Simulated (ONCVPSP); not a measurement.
**An ONCV potential for Se, from input to tests**

Task: generate the file, and judge it by its errors in other configurations, its logarithmic derivatives, its ghosts and its cutoff.

Method: ONCVPSP 4.0.1.1 (patched build), PBE, scalar-relativistic.

### Step 1. Starting point

Typed settings, in words:

* element: selenium (Se, Z = 34)
* type: optimised norm-conserving Vanderbilt (ONCV)
* frozen core: [Ar]
* valence charge: 16
* reference configuration: 3d10 4s2 4p4
* partial waves: 4s: rc 1.55 bohr, ncon 4, nbas 7, qcut 4.6 1/bohr, 2 projectors, debl 4 Ha; 4p: rc 1.60 bohr, ncon 5, nbas 8, qcut 4.8 1/bohr, 2 projectors, debl 2.8 Ha; 3d: rc 1.20 bohr, ncon 3, nbas 7, qcut 13.2 1/bohr, 2 projectors, debl 0.3 Ha
* local potential: polynomial inside 1.10 bohr (lpopt 5, dvloc0 1 Ha)
* core correction: polynomial model core, fcfact 0.35

An earlier all-electron run gives the scale for the radii.

All-electron outer shells of the reference configuration (PBE, scalar-relativistic, ld1.x):

```json
{"shell": "3s", "level (eV)": "-213.51", "outermost node (bohr)": "0.24", "outermost maximum (bohr)": "0.50"}
{"shell": "3p", "level (eV)": "-152.98", "outermost node (bohr)": "0.21", "outermost maximum (bohr)": "0.50"}
{"shell": "3d", "level (eV)": "-53.12", "outermost node (bohr)": "–", "outermost maximum (bohr)": "0.45"}
{"shell": "4s", "level (eV)": "-17.29", "outermost node (bohr)": "0.70", "outermost maximum (bohr)": "1.51"}
{"shell": "4p", "level (eV)": "-6.51", "outermost node (bohr)": "0.74", "outermost maximum (bohr)": "1.82"}
```

### Step 2. Generation

The input, Se.dat:

```
# ATOM AND REFERENCE CONFIGURATION
# atsym  z   nc   nv     iexc    psfile
  Se 34.00    5    3        4      upf
#
#   n    l    f
    1    0    2.00
    2    0    2.00
    2    1    6.00
    3    0    2.00
    3    1    6.00
    3    2   10.00
    4    0    2.00
    4    1    4.00
#
# PSEUDOPOTENTIAL AND OPTIMIZATION
# lmax
    2
#
#   l,   rc,      ep,       ncon, nbas, qcut
    0    1.55    0.00    4    7    4.60
    1    1.60    0.00    5    8    4.80
    2    1.20    0.00    3    7   13.20
#
# LOCAL POTENTIAL
# lloc, lpopt,  rc(5),   dvloc0
    4    5    1.10    1.00
#
# VANDERBILT-KLEINMAN-BYLANDER PROJECTORs
# l, nproj, debl
    0    2    4.00
    1    2    2.80
    2    2    0.30
#
# MODEL CORE CHARGE
# icmod, fcfact, rcfact
    1    0.35    0.00
#
# LOG DERIVATIVE ANALYSIS
# epsh1, epsh2, depsh
   -3.00    5.00    0.02
#
# OUTPUT GRID
# rlmax, drl
    6.00    0.01
#
# TEST CONFIGURATIONS
# ncnf
    4
# nvcnf
#   n    l    f
    3
    3    2   10.00
    4    0    2.00
    4    1    3.00
#
    3
    3    2   10.00
    4    0    2.00
    4    1    2.00
#
    3
    3    2   10.00
    4    0    2.00
    4    1    1.00
#
    3
    3    2    9.00
    4    0    2.00
    4    1    4.00
#
```

On the command line:

```bash
oncvpsp.x < Se.dat > Se.out
```

Output in Se.out (without the consistency checks and plot data):

```text
ONCVPSP  (Optimized Norm-Conservinng Vanderbilt PSeudopotential)
scalar-relativistic version 4.0.1.1, modified

#   n    l    f        energy (Ha)
    1    0    2.00    -4.5955541E+02
    2    0    2.00    -5.9063462E+01
    2    1    6.00    -5.1949331E+01
    3    0    2.00    -7.8464607E+00
    3    1    6.00    -5.6219110E+00
    3    2   10.00    -1.9523039E+00
    4    0    2.00    -6.3530042E-01
    4    1    4.00    -2.3929200E-01

Reference configufation results
  iterations    24
  all-electron total energy (Ha)   -2.42996348D+03

Begin loop to  construct optimized pseudo wave functions
and semi-local pseudopoentials for all angular momenta

   Wellstate for l =  0  n =  6
     eigenvalue =   3.3647
     asymptotic potential =   3.8647
     half-point radius =  2.9346

Calculating optimized projector #   1

 for l=   0

    Fraction of norm inside rc  0.396448
    Optimizing pswf for qcut=   4.60 a_B^-1,  ecut=  10.60 Ha
    Residual kinetic energy error=  1.67D-03 Ha

    Energy error per electron        Cutoff
         Ha          eV             Ha
         0.01000     0.27211        8.04
         0.00100     0.02721       12.04
         0.00010     0.00272       40.26
         0.00001     0.00027       50.02

Calculating optimized projector #   2

 for l=   0

    Fraction of norm inside rc  0.093016
    Optimizing pswf for qcut=   4.60 a_B^-1,  ecut=  10.60 Ha
    Residual kinetic energy error=  1.16D-02 Ha

    Energy error per electron        Cutoff
         Ha          eV             Ha
         0.01000     0.27211       10.86
         0.00100     0.02721       21.22
         0.00010     0.00272       44.87
         0.00001     0.00027       73.09

   Wellstate for l =  1  n =  6
     eigenvalue =   2.5607
     asymptotic potential =   3.0607
     half-point radius =  3.5561

Calculating optimized projector #   1

 for l=   1

    Fraction of norm inside rc  0.236378
    Optimizing pswf for qcut=   4.81 a_B^-1,  ecut=  11.56 Ha
    Residual kinetic energy error=  4.60D-04 Ha

    Energy error per electron        Cutoff
         Ha          eV             Ha
         0.01000     0.27211        3.03
         0.00100     0.02721       10.08
         0.00010     0.00272       26.48
         0.00001     0.00027       70.96

Calculating optimized projector #   2

 for l=   1

    Fraction of norm inside rc  0.106566
    Optimizing pswf for qcut=   4.81 a_B^-1,  ecut=  11.56 Ha
    Residual kinetic energy error=  1.30D-02 Ha

    Energy error per electron        Cutoff
         Ha          eV             Ha
         0.01000     0.27211       20.83
         0.00100     0.02721       86.19
         0.00010     0.00272      101.71
         0.00001     0.00027      111.64

WARNING wellstate: negative energy specified for n= 4 l=  2
WARNING scattering state with energy  0.25000000
WARNING will be used for the first projector

   Wellstate for l =  2  n =  4
     eigenvalue =   0.2500
     asymptotic potential =   0.7500
     half-point radius =  5.7792

Calculating optimized projector #   1

 for l=   2

    Fraction of norm inside rc  0.943896
    Optimizing pswf for qcut=  13.20 a_B^-1,  ecut=  87.07 Ha
    Residual kinetic energy error=  6.47D-06 Ha

    Energy error per electron        Cutoff
         Ha          eV             Ha
         0.01000     0.27211       62.14
         0.00100     0.02721       71.54
         0.00010     0.00272       78.54
         0.00001     0.00027       86.27

Calculating optimized projector #   2

 for l=   2

    Fraction of norm inside rc  0.018573
    Optimizing pswf for qcut=  13.20 a_B^-1,  ecut=  87.07 Ha
    Residual kinetic energy error=  1.22D-06 Ha

    Energy error per electron        Cutoff
         Ha          eV             Ha
         0.01000     0.27211       47.88
         0.00100     0.02721       61.85
         0.00010     0.00272       72.38
         0.00001     0.00027       80.26

Construct Vanderbilt / Kleinmman-Bylander projectors

B matrix Hermiticity error, ll=   0
   1   2   -3.3308E-04

  Orthonormal projector coefficients  1.0598E+01  1.2031E+00

B matrix Hermiticity error, ll=   1
   1   2   -1.6562E-04

  Orthonormal projector coefficients  1.3565E+01  2.5927E+00

B matrix Hermiticity error, ll=   2
   1   2    1.8655E-04

  Orthonormal projector coefficients -1.6980E+01 -5.3712E+00

Model core correction analysis
  based on d2Exc/dn_idn_j

d2excae - all-electron derivatives

   -3.850029D-02   -5.345896D-03   -2.646175D-03
   -5.773181D-03   -1.540221D-02   -7.921581D-03
   -3.014303D-03   -8.940479D-03   -4.729548D-03

d2excps - pseudofunction derivatives with no core correction

   -5.686940D-02   -5.847017D-03   -2.685721D-03
   -6.275465D-03   -1.643520D-02   -8.463351D-03
   -3.054908D-03   -9.485833D-03   -4.984661D-03

rms 2nd derivative error    6.143233E-03

Polynomial model core charge

d2excps - pseudofunction derivatives with core correction

   -4.369641D-02   -5.035329D-03   -2.336247D-03
   -5.462456D-03   -1.530161D-02   -7.923334D-03
   -2.704234D-03   -8.942201D-03   -4.721801D-03

rms 2nd derivative error    1.744676E-03

Pseudoatom total energy -124.424780

Diagnostic tests using Vanderbilt-Kleinman-Bylander pseudopotentials
  1 or more projectors used as specified by nproj input data

   l    rcore       rmatch      e in        delta e   norm test  slope test

   0   1.5559148   1.6031557  -0.6353004  -0.0000050   1.0000400   1.0000792
   0   1.5559148   1.6031557   3.3646996   0.0000049   1.0009443   1.0009443

   1   1.6031557   1.6518310  -0.2392920   0.0000013   1.0000315   1.0000127
   1   1.6031557   1.6518310   2.5607080   0.0000026   1.0003089   1.0003089

   2   1.2030194   1.2395457  -1.9523039  -0.0000255   1.0002396   1.0002564
   2   1.2030194   1.2395457   0.2500000  -0.0000338   1.0003544   1.0003544

 Testing for bound ghosts
   n   l    E NL Schr. Eq   E Basis Diag.   E Cutoff

   1   0       -0.635305       -0.631151     77.14

   2   1       -0.239291       -0.219493    116.92

   3   2       -1.952329       -1.952253    179.37

 Testing for highly-localized positive-energy ghosts
       l    <radius>/rc     E Basis Diag.   E Cutoff

       0        0.856943        3.875982     77.14  WARNING - GHOST(+)

Test configuration 0

   n   l     f        eae           eps        diff
   1   0  2.0000 -459.55540933
   2   0  2.0000  -59.06346228
   2   1  6.0000  -51.94933099
   3   0  2.0000   -7.84646070
   3   1  6.0000   -5.62191104
   3   2 10.0000   -1.95230395   -1.95232943   -2.55D-05
   4   0  2.0000   -0.63530042   -0.63530545   -5.03D-06
   4   1  4.0000   -0.23929200   -0.23929074    1.26D-06

    Total energies and differences
      AE_ref= -2.42996348D+03  AE_tst= -2.42996348D+03  dif=  0.00D+00
      PS_ref= -1.24424780D+02  PS_tst= -1.24424780D+02  dif= -7.82D-11
      PSP excitation error=  7.82D-11

Test configuration 1

   n   l     f        eae           eps        diff
   1   0  2.0000 -459.94626711
   2   0  2.0000  -59.45124352
   2   1  6.0000  -52.33751397
   3   0  2.0000   -8.23244357
   3   1  6.0000   -6.00783338
   3   2 10.0000   -2.33760164   -2.33564955    1.95D-03
   4   0  2.0000   -0.98705246   -0.98701573    3.67D-05
   4   1  3.0000   -0.56618812   -0.56616932    1.88D-05

    Total energies and differences
      AE_ref= -2.42996348D+03  AE_tst= -2.42956493D+03  dif=  3.99D-01
      PS_ref= -1.24424780D+02  PS_tst= -1.24026176D+02  dif=  3.99D-01
      PSP excitation error= -5.45D-05

Test configuration 2

   n   l     f        eae           eps        diff
   1   0  2.0000 -460.40626776
   2   0  2.0000  -59.90500246
   2   1  6.0000  -52.79205652
   3   0  2.0000   -8.68249154
   3   1  6.0000   -6.45771085
   3   2 10.0000   -2.78616712   -2.78077356    5.39D-03
   4   0  2.0000   -1.38307407   -1.38298959    8.45D-05
   4   1  2.0000   -0.93578866   -0.93573642    5.22D-05

    Total energies and differences
      AE_ref= -2.42996348D+03  AE_tst= -2.42881713D+03  dif=  1.15D+00
      PS_ref= -1.24424780D+02  PS_tst= -1.23278300D+02  dif=  1.15D+00
      PSP excitation error= -1.37D-04

Test configuration 3

   n   l     f        eae           eps        diff
   1   0  2.0000 -460.92534538
   2   0  2.0000  -60.41417354
   2   1  6.0000  -53.30244946
   3   0  2.0000   -9.18567668
   3   1  6.0000   -6.96057891
   3   2 10.0000   -3.28692252   -3.27658476    1.03D-02
   4   0  2.0000   -1.81255605   -1.81244743    1.09D-04
   4   1  1.0000   -1.33821102   -1.33812612    8.49D-05

    Total energies and differences
      AE_ref= -2.42996348D+03  AE_tst= -2.42768273D+03  dif=  2.28D+00
      PS_ref= -1.24424780D+02  PS_tst= -1.22143791D+02  dif=  2.28D+00
      PSP excitation error= -2.43D-04

Test configuration 4

   n   l     f        eae           eps        diff
   1   0  2.0000 -460.48206780
   2   0  2.0000  -60.04330479
   2   1  6.0000  -52.92534320
   3   0  2.0000   -8.69605416
   3   1  6.0000   -6.46268524
   3   2  9.0000   -2.78063887   -2.77753585    3.10D-03
   4   0  2.0000   -1.08828825   -1.08559546    2.69D-03
   4   1  4.0000   -0.63421875   -0.63115854    3.06D-03

    Total energies and differences
      AE_ref= -2.42996348D+03  AE_tst= -2.42760819D+03  dif=  2.36D+00
      PS_ref= -1.24424780D+02  PS_tst= -1.22069270D+02  dif=  2.36D+00
      PSP excitation error= -2.20D-04
```

Wall time 5 s (1 thread of Neoverse-N1, shared host).

The projector energies used in the d channel were -1.952, 0.250 Ha; the program set a typed value aside.

All-electron and pseudo partial waves u(r) = r·R(r), from the program's wave files:

```
r (bohr)    4p AE   4p PS
   0.080   0.1780  0.0028
   0.160   0.1161  0.0112
   0.240  -0.0794  0.0247
   0.320  -0.2368  0.0433
   0.400  -0.3062  0.0672
   0.480  -0.2963  0.0968
   0.560  -0.2318  0.1323
   0.640  -0.1359  0.1734
   0.720  -0.0261  0.2189
   0.800   0.0861  0.2676
   0.880   0.1934  0.3183
   0.960   0.2917  0.3706
   1.040   0.3792  0.4237
   1.120   0.4550  0.4768
   1.200   0.5193  0.5282
   1.280   0.5727  0.5754
   1.360   0.6159  0.6164
   1.440   0.6498  0.6498
   1.520   0.6753  0.6753
   1.600   0.6932  0.6932
   1.680   0.7046  0.7046
   1.760   0.7102  0.7101
   1.840   0.7107  0.7107
   1.920   0.7071  0.7070
   2.000   0.6998  0.6998
   2.080   0.6895  0.6895
```

Densities times 4π (e/bohr³); a dash where the program caps the true core:

```
r (bohr)  pseudo valence  true core  model core
   0.080          0.3934          –       45.76
   0.240           19.34          –       44.28
   0.400           60.89      95.05       38.05
   0.560           61.85      49.97       26.92
   0.720           31.19      18.78       14.72
   0.880           11.48       6.08       5.901
   1.040           4.979      1.851       1.851
   1.200           3.024     0.5498      0.5498
   1.360           2.181     0.1623      0.1623
   1.520           1.675    0.04793     0.04793
   1.680           1.301    0.01422     0.01422
   1.840           1.005   0.004241    0.004241
   2.000          0.7693   0.001272    0.001272
```

### Step 3. Transferability, from the output's test configurations

Excitation and ionisation energies from 3d10 4s2 4p4, with the error of the potential.

| valence configuration | charge | ΔE all-electron (eV) | error AE − PS (meV) |
| --- | --- | --- | --- |
| 3d10 4s2 4p3 | +1 | 10.845 | -1.5 |
| 3d10 4s2 4p2 | +2 | 31.194 | -3.7 |
| 3d10 4s2 4p1 | +3 | 62.062 | -6.6 |
| 3d9 4s2 4p4 | +1 | 64.091 | -6.0 |

### Step 4. Logarithmic derivatives

Taken from the files of the generation run. The phase is arctan(r·R′/R) of the radial function R, unwrapped, with energies in Ha. A pole is an energy at which the radial function vanishes at the test radius. The pseudo phase is shifted by a multiple of π to meet the all-electron one at the reference energy. Levels narrower than the energy grid can be missing from the poles. The last column is the largest difference on the grid between −0.5 and +0.5 Ha.

```tsv
channel	radius (bohr)	reference (Ha)	poles AE	poles PS	window around the reference with phases within 0.05 rad (Ha)	largest difference near zero (rad)
s	1.57	-0.64	2.37	2.36, 3.86	below 3.8	0.000
p	1.62	-0.24	3.01	3.01	below 5.0	0.000
d	1.22	-1.95	-1.49	-1.49	the whole range	0.000
```

Phases (rad) along the scan:

```
E (Ha)    s AE    s PS    p AE    p PS
 -2.98   1.037   1.033   1.170   1.163
 -2.54   0.914   0.910   1.107   1.101
 -2.10   0.708   0.704   1.015   1.010
 -1.66   0.343   0.339   0.869   0.865
 -1.22  -0.219  -0.220   0.616   0.612
 -0.78  -0.740  -0.740   0.163   0.162
 -0.34  -1.056  -1.056  -0.439  -0.439
  0.10  -1.236  -1.236  -0.890  -0.890
  0.54  -1.348  -1.349  -1.144  -1.144
  0.98  -1.425  -1.426  -1.291  -1.292
  1.42  -1.482  -1.482  -1.386  -1.387
  1.86  -1.527  -1.528  -1.453  -1.454
  2.30  -1.565  -1.566  -1.505  -1.505
  2.74  -1.600  -1.600  -1.547  -1.547
  3.18  -1.633  -1.633  -1.585  -1.585
  3.62  -1.667  -1.667  -1.620  -1.621
  4.06  -1.703  -4.841  -1.655  -1.661
  4.50  -1.745  -4.882  -1.693  -1.709
  4.94  -1.798  -4.932  -1.738  -1.783
```

### Step 5. Plane-wave cutoff and ghosts

Read off the output, the cutoffs (Ha) at which the residual kinetic energy of the hardest occupied pseudo-wave falls to 1 and 0.1 mHa per electron: 72 Ha and 79 Ha.

The program's own ghost test: no bound ghost flagged; GHOST(+) flagged for s at 105.5 eV.

Cutoff (Ha) at which the first wave of each channel reaches a given error (Ha per electron):

```
  error     s     p     d
1.0e-02   8.0   3.0  62.1
3.2e-03   9.6   7.5  67.4
1.0e-03  12.0  10.1  71.5
3.2e-04  23.0  12.4  75.1
1.0e-04  40.3  26.5  78.5
3.2e-05  45.6  61.1  81.7
1.0e-05  50.0  71.0  86.3
```

### Step 6. Results

| quantity | value |
| --- | --- |
| cutoffs for 1 and 0.1 mHa per electron, occupied waves | 72 Ha and 79 Ha |
| bound ghosts | none found |
| GHOST(+) flags | s at 105 eV |
| largest test error (AE − PS) | -6.6 meV, for 3d10 4s2 4p1 |
| largest phase difference near zero energy, channels read | 0.000 rad |
| rms error of d²Exc/dn², without and with the model core | 6.14 and 1.74 mHa |
| projector energies reset by the program | d: -1.952, 0.250 Ha |

**Reading.** By total energies transferability is good: the largest error is 6.6 meV on 62.1 eV, for 3d10 4s2 4p1. The potential is very hard: the looser tolerance needs 72 Ha. At the looser tolerance the 3d wave is the slowest; 4s needs 12 Ha. The program's ghost test flags no bound state. Near zero energy the phases of the channels with partial waves agree within 0.001 rad. The program also flags highly localised states, GHOST(+) (s). All of this concerns the isolated atom, not yet a solid.
